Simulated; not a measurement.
**InSiH3OF (SMILES [F][In][O][SiH3]) at U-revPBE/def2-SVP (core potential)**

Aim: the vertical doublet–quartet gap of InSiH3OF at U-revPBE/def2-SVP (core potential), from 2 runs. 

The calculation is run with an electronic-structure code.

99 further runs of the same task are left out: 99 set aside as unsound or not needed. Runs told in other sessions of the task aren't counted.

### Step 1. The structure to begin with

The species is InSiH3OF (7 atoms), meant as a doublet with charge 0. As SMILES, `[F][In][O][SiH3]`. The shape is that of a PBE0-D4/def2-TZVP optimisation. This is one conformer, not always the lowest.

Bond lengths: F1–In2 1.963 Å, In2–O3 1.987 Å, O3–Si4 1.637 Å, Si4–H5 1.488 Å, Si4–H6 1.490 Å, Si4–H7 1.490 Å. Angles: F1–In2–O3 115.7°, In2–O3–Si4 134.9°, O3–Si4–H5 108.3°, O3–Si4–H6 111.6°, O3–Si4–H7 111.5°, H5–Si4–H6 108.7°, H5–Si4–H7 108.7°, H6–Si4–H7 107.9°.

### Step 2. A single-point energy at U-revPBE/def2-SVP (core potential)

Contents of job.yaml:

```yaml
crystal:
  periodic: [false, false, false]
  atoms:
    - symbol: F
      position_ang: [-0.133500, -2.447500, 1.820600]
    - symbol: In
      position_ang: [-0.761200, -2.248400, -0.028200]
    - symbol: O
      position_ang: [-0.475400, -0.461700, -0.849100]
    - symbol: Si
      position_ang: [0.186800, 0.948700, -0.346200]
    - symbol: H
      position_ang: [0.075900, 1.937000, -1.452700]
    - symbol: H
      position_ang: [-0.518200, 1.488800, 0.850500]
    - symbol: H
      position_ang: [1.625500, 0.783000, 0.005100]
basis:
  gaussian: {orbitals: def2-SVP}
output: {orbitals: {seedname: orbitals}}
accuracy: high
magnetization: {spin_polarized: true, initial_magnetization: 1}
hamiltonian: {xc: {name: revPBE}}
```

Started as:

```
$ dft run job.yaml --threads 1 --pin off --max-ram 3480MiB --events-out events.jsonl --progress --plain --runs-dir runs
```

Standard output:

```text
Warning: RAYON_NUM_THREADS=1 ignored (pool sized by the plan → 1); use --threads N
Functional definition: revPBE
  name "revPBE"
  parameter kappa = 1.245
  parameter beta = 0.06672455060314922
  exchange = pbe_x(kappa = kappa, mu = beta*pi^2/3)
  correlation = pbe_c(beta = beta)
1966 factors; integrals over basis functions are off by at most 6.7e-9 eV
mean field evaluation 1: about -17846.8878 eV, gradient 5.1e1 eV
mean field evaluation 2: about -17717.8437 eV, gradient 1.5e2 eV
mean field evaluation 4: about -17853.6048 eV, gradient 3.1e1 eV
mean field evaluation 8: about -17857.0898 eV, gradient 2.2e-1 eV
mean field evaluation 16: about -17857.0901 eV, gradient 4.1e-5 eV
mean field evaluation 32: about -17856.9177 eV, gradient 5.0e0 eV
mean field -17857.09007083 eV, -656.2359561328 hartree, gradient 4.9e-8 eV, S^2 0.751873; 2 other end points of the search recorded, 0 dependent functions left out
reference -17857.09007587 eV, -656.2359563179 hartree; 28, 27 occupied and 59, 60 virtual orbitals, 1966 factors
Total energy: -17857.09007587 eV, -656.2359563179 hartree
```

Run time: 6.3 s. Hardware: 1 thread of Intel Xeon 6975P-C (Granite Rapids), shared host; peak memory 0.31 GiB.

### Step 3. The quartet

Contents of in.yaml:

```yaml
crystal:
  periodic: [false, false, false]
  atoms:
    - {symbol: F, position_ang: [-0.133500, -2.447500, 1.820600]}
    - {symbol: In, position_ang: [-0.761200, -2.248400, -0.028200]}
    - {symbol: O, position_ang: [-0.475400, -0.461700, -0.849100]}
    - {symbol: Si, position_ang: [0.186800, 0.948700, -0.346200]}
    - {symbol: H, position_ang: [0.075900, 1.937000, -1.452700]}
    - {symbol: H, position_ang: [-0.518200, 1.488800, 0.850500]}
    - {symbol: H, position_ang: [1.625500, 0.783000, 0.005100]}
basis:
  gaussian:
    orbitals: def2-SVP
magnetization:
  spin_polarized: true
  initial_magnetization: 3
hamiltonian:
  xc: {name: revPBE}
accuracy: high
output:
  orbitals: {seedname: orbitals}
```

Started as:

```
$ dft run in.yaml --threads 1 --pin off --max-ram 3480MiB --events-out events.jsonl --progress --plain --runs-dir runs
```

Standard output, shortened:

```text
Warning: RAYON_NUM_THREADS=1 ignored (pool sized by the plan → 1); use --threads N
Functional definition: revPBE
  name "revPBE"
[...]
1966 factors; integrals over basis functions are off by at most 6.7e-9 eV
[...]
mean field -17851.87718040 eV, -656.0443859426 hartree, gradient 9.7e-8 eV, S^2 3.754252; 8 other end points of the search recorded, 0 dependent functions left out
reference -17851.87718559 eV, -656.0443861336 hartree; 29, 26 occupied and 58, 61 virtual orbitals, 1966 factors
Total energy: -17851.87718559 eV, -656.0443861336 hartree
```

Run time: 19 s. Hardware: 1 thread of Intel Xeon 6975P-C (Granite Rapids), shared host; peak memory 0.32 GiB.

### Step 4. Results

Level: U-revPBE/def2-SVP (core potential).

| quantity | value |
| --- | --- |
| doublet: total energy | -656.23596 Eh |
| doublet: HOMO energy (highest over α and β) | -6.17 eV |
| doublet: LUMO energy (lowest over α and β) | -5.15 eV |
| doublet: ⟨S²⟩ | 0.752 |
| quartet: total energy | -656.04439 Eh |
| quartet: HOMO energy (highest over α and β) | -2.30 eV |
| quartet: ⟨S²⟩ | 3.754 |
| vertical energy of the quartet above the doublet | 5.213 eV |

**Reading.** At this shape the quartet lies 5.21 eV (120 kcal/mol) above the doublet.
